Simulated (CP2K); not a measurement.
**IPEA1-xTB run of SiH3Se (SMILES [SiH2][SeH])**

Aim: the energy change on altering one bond length of SiH3Se at IPEA1-xTB, from 2 runs. 

Program for the calculation: CP2K 2026.2.

## 1. The molecule

The species is SiH3Se (5 atoms), meant as a doublet with charge 0. SMILES: `[SiH2][SeH]`. The shape is that of a PBE0-D4/def2-TZVP optimisation. This is one conformer, not always the lowest.

Bond lengths: Si1–Se2 2.272 Å, Si1–H3 1.492 Å, Si1–H4 1.489 Å, Se2–H5 1.469 Å. Angles: Si1–Se2–H5 93.1°, Se2–Si1–H3 111.1°, Se2–Si1–H4 104.9°, H3–Si1–H4 110.2°.

## 2. Energy and forces at IPEA1-xTB

molecule.xyz reads:

```xyz
5

Si     0.060900    -0.791800     0.205800
Se     0.776600     1.182400    -0.661900
H     -1.304300    -0.656200     0.791600
H      0.034200    -1.731400    -0.948800
H      0.482600     1.923300     0.572000
```

qs.inp reads:

```
&GLOBAL
   PROJECT_NAME qs
   RUN_TYPE ENERGY_FORCE
   PRINT_LEVEL MEDIUM
&END GLOBAL

&FORCE_EVAL
   METHOD QUICKSTEP
   &DFT
      MULTIPLICITY 2
      SPIN_POLARIZED T
      &QS
         METHOD XTB
         EPS_DEFAULT 1.0E-10
         &XTB
            GFN_TYPE TBLITE
            &TBLITE
               METHOD IPEA1
            &END TBLITE
            CHECK_ATOMIC_CHARGES F
         &END XTB
      &END QS
      &POISSON
         PERIODIC NONE
         POISSON_SOLVER ANALYTIC
      &END POISSON
      &SCF
         SCF_GUESS ATOMIC
         EPS_SCF 1.0E-06
         MAX_SCF 150
         ADDED_MOS 8
         &DIAGONALIZATION
            ALGORITHM STANDARD
         &END DIAGONALIZATION
         &MIXING
            METHOD DIRECT_P_MIXING
            ALPHA 0.4
         &END MIXING
         &SMEAR ON
            METHOD FERMI_DIRAC
            ELECTRONIC_TEMPERATURE [K] 300
         &END SMEAR
      &END SCF
      &PRINT
         &MOMENTS
            PERIODIC F
            REFERENCE COM
            MAX_MOMENT 1
         &END MOMENTS
         &MO ON
            ENERGIES T
            OCCUPATION_NUMBERS T
            NDIGITS 6
            &EACH
               QS_SCF 0
            &END EACH
            ADD_LAST NUMERIC
         &END MO
         &HIRSHFELD OFF
         &END HIRSHFELD
      &END PRINT
   &END DFT
   &SUBSYS
      &CELL
         ABC 12.1 13.7 11.7
         PERIODIC NONE
      &END CELL
      &TOPOLOGY
         COORD_FILE_NAME molecule.xyz
         COORD_FILE_FORMAT XYZ
         &CENTER_COORDINATES
         &END CENTER_COORDINATES
      &END TOPOLOGY
   &END SUBSYS
   &PRINT
      &FORCES ON
      &END FORCES
   &END PRINT
&END FORCE_EVAL
```

Command:

```bash
OMP_NUM_THREADS=1 cp2k.psmp -i qs.inp -o qs.out
```

Log:

```text
CP2K| version string:                                       CP2K version 2026.2
[...]
 GLOBAL| Method name                                                        CP2K
[...]
 GLOBAL| Run type                                                   ENERGY_FORCE
[...]
                             - Atoms:                                          5
[...]
                             - Spherical basis functions:                     24
[...]
 Number of electrons:                                                          7
[...]
  *** SCF run converged in    12 steps ***
[...]
  Fermi energy:                                                -0.32756941781908
[...]
 TB_DIPOLE| Moment [Debye]          0.27902128       0.63298358       0.73896819
 TB_DIPOLE| Derivative [a.u.]       0.00000000       0.00000000       0.00000000
[...]
 ENERGY| Total FORCE_EVAL ( QS ) energy [hartree]             -7.054452016361479
 FORCES| Atomic forces [hartree/bohr]
 FORCES|   Atom     x               y               z               |f|
 FORCES|      1 -1.02273266E-02  1.27434415E-02 -1.78974643E-02   2.42345361E-02
 FORCES|      2 -1.44844592E-02 -1.17002129E-02  3.11963708E-02   3.63305394E-02
 FORCES|      3  2.12659396E-02 -4.45212673E-03 -1.22854690E-02   2.49598551E-02
 FORCES|      4 -2.34053357E-03  1.54851270E-02  1.96808528E-02   2.51516048E-02
 FORCES|      5  5.78637983E-03 -1.20762289E-02 -2.06942904E-02   2.46489584E-02
 FORCES| Sum    -4.77048956E-17  8.15320034E-17  3.12250226E-17
 FORCES| Total atomic force                                       9.94898320E-17
[...]
```

Wall time 1.6 s (1 thread of Intel Xeon Platinum 8259CL at 2.50GHz (Skylake/Cascade Lake), shared host); peak memory 0.19 GiB.

## 3. The distorted shape, same level

molecule.xyz reads:

```xyz
5

Si    -0.189601    -1.482786     0.509502
Se     0.776600     1.182400    -0.661900
H     -1.554801    -1.347186     1.095302
H     -0.216301    -2.422386    -0.645098
H      0.482600     1.923300     0.572000
```

molecule.inp reads:

```
&GLOBAL
   PROJECT_NAME molecule
   RUN_TYPE ENERGY_FORCE
   PRINT_LEVEL MEDIUM
&END GLOBAL

&FORCE_EVAL
   METHOD QS
   &DFT
      CHARGE 0
      MULTIPLICITY 2
      LSD T
      &QS
         METHOD XTB
         EPS_DEFAULT 1.0E-10
         &XTB
            GFN_TYPE TBLITE
            &TBLITE
               METHOD IPEA1
            &END TBLITE
            CHECK_ATOMIC_CHARGES F
         &END XTB
      &END QS
      &POISSON
         PERIODIC NONE
         POISSON_SOLVER ANALYTIC
      &END POISSON
      &SCF
         SCF_GUESS ATOMIC
         EPS_SCF 1.0E-06
         MAX_SCF 150
         ADDED_MOS 8
         &DIAGONALIZATION
            ALGORITHM STANDARD
         &END DIAGONALIZATION
         &MIXING
            METHOD DIRECT_P_MIXING
            ALPHA 0.4
         &END MIXING
         &SMEAR ON
            METHOD FERMI_DIRAC
            ELECTRONIC_TEMPERATURE [K] 300
         &END SMEAR
      &END SCF
      &PRINT
         &MOMENTS
            PERIODIC F
            REFERENCE COM
            MAX_MOMENT 1
         &END MOMENTS
         &MO ON
            ENERGIES T
            OCCUPATION_NUMBERS T
            NDIGITS 6
            &EACH
               QS_SCF 0
            &END EACH
            ADD_LAST NUMERIC
         &END MO
         &HIRSHFELD OFF
         &END HIRSHFELD
      &END PRINT
   &END DFT
   &SUBSYS
      # box in angstrom
      &CELL
         ABC [angstrom] 12.3 14.3 11.8
         PERIODIC NONE
      &END CELL
      &TOPOLOGY
         COORD_FILE_NAME molecule.xyz
         COORD_FILE_FORMAT XYZ
         &CENTER_COORDINATES
         &END CENTER_COORDINATES
      &END TOPOLOGY
   &END SUBSYS
   # extra output
   &PRINT
      &FORCES ON
      &END FORCES
   &END PRINT
&END FORCE_EVAL
```

Command:

```bash
OMP_NUM_THREADS=1 cp2k.psmp -i molecule.inp -o molecule.out
```

Log:

```text
CP2K| version string:                                       CP2K version 2026.2
[...]
 GLOBAL| Method name                                                        CP2K
[...]
 GLOBAL| Run type                                                   ENERGY_FORCE
[...]
                             - Atoms:                                          5
[...]
                             - Spherical basis functions:                     24
[...]
 Number of electrons:                                                          7
[...]
  *** SCF run converged in    17 steps ***
[...]
  Fermi energy:                                                -0.35950670815630
[...]
 TB_DIPOLE| Moment [Debye]         -0.82545388      -2.18796384       1.72143260
 TB_DIPOLE| Derivative [a.u.]       0.00000000       0.00000000       0.00000000
[...]
 ENERGY| Total FORCE_EVAL ( QS ) energy [hartree]             -6.956946705105441
 FORCES| Atomic forces [hartree/bohr]
 FORCES|   Atom     x               y               z               |f|
 FORCES|      1  2.94431182E-03  4.05964876E-02 -2.67487797E-02   4.87056567E-02
 FORCES|      2 -2.55815834E-02 -4.00865619E-02  4.45639937E-02   6.51713081E-02
 FORCES|      3  2.07013863E-02 -2.06539333E-03 -1.30992645E-02   2.45846288E-02
 FORCES|      4 -2.93324712E-03  1.59756445E-02  1.71506374E-02   2.36213784E-02
 FORCES|      5  4.86913239E-03 -1.44201769E-02 -2.18665870E-02   2.66420265E-02
 FORCES| Sum    -2.60208521E-17 -3.46944695E-17  2.01227923E-16
 FORCES| Total atomic force                                       2.05848167E-16
[...]
```

Run time: 1.7 s. Hardware: 1 thread of Intel Xeon Platinum 8259CL at 2.50GHz (Skylake/Cascade Lake), shared host; peak memory 0.19 GiB.

## 4. Summary of results

At IPEA1-xTB:

| quantity | value |
| --- | --- |
| first shape: total energy | -7.05445 Eh |
| first shape: dipole moment (from atomic charges alone) | 1.01 D |
| first shape: HOMO energy (highest over α and β) | -9.17 eV |
| first shape: LUMO energy (lowest over α and β) | -8.66 eV |
| first shape: largest force on an atom | 1.868 eV/Å |
| distorted shape: total energy | -6.95695 Eh |
| distorted shape: dipole moment (from atomic charges alone) | 2.90 D |
| distorted shape: HOMO energy (highest over α and β) | -9.99 eV |
| distorted shape: LUMO energy (lowest over α and β) | -9.58 eV |
| distorted shape: largest force on an atom | 3.351 eV/Å |
| energy change with the Si1–Se2 bond stretched from 2.272 to 3.067 Å | 2.653 eV |

What this shows: With the Si1–Se2 bond stretched from 2.272 to 3.067 Å the energy rises by 2.65 eV (61 kcal/mol). The first shape isn't relaxed at this level, so the change isn't measured from a minimum. The largest force (first shape) is 1.87 eV/Å: the shape isn't a stationary point for this species at this level. The dipole (first shape) comes from point charges on the atoms alone, without atomic dipoles, so it is partial. The dipole (distorted shape) comes from point charges on the atoms alone, without atomic dipoles, so it is partial.
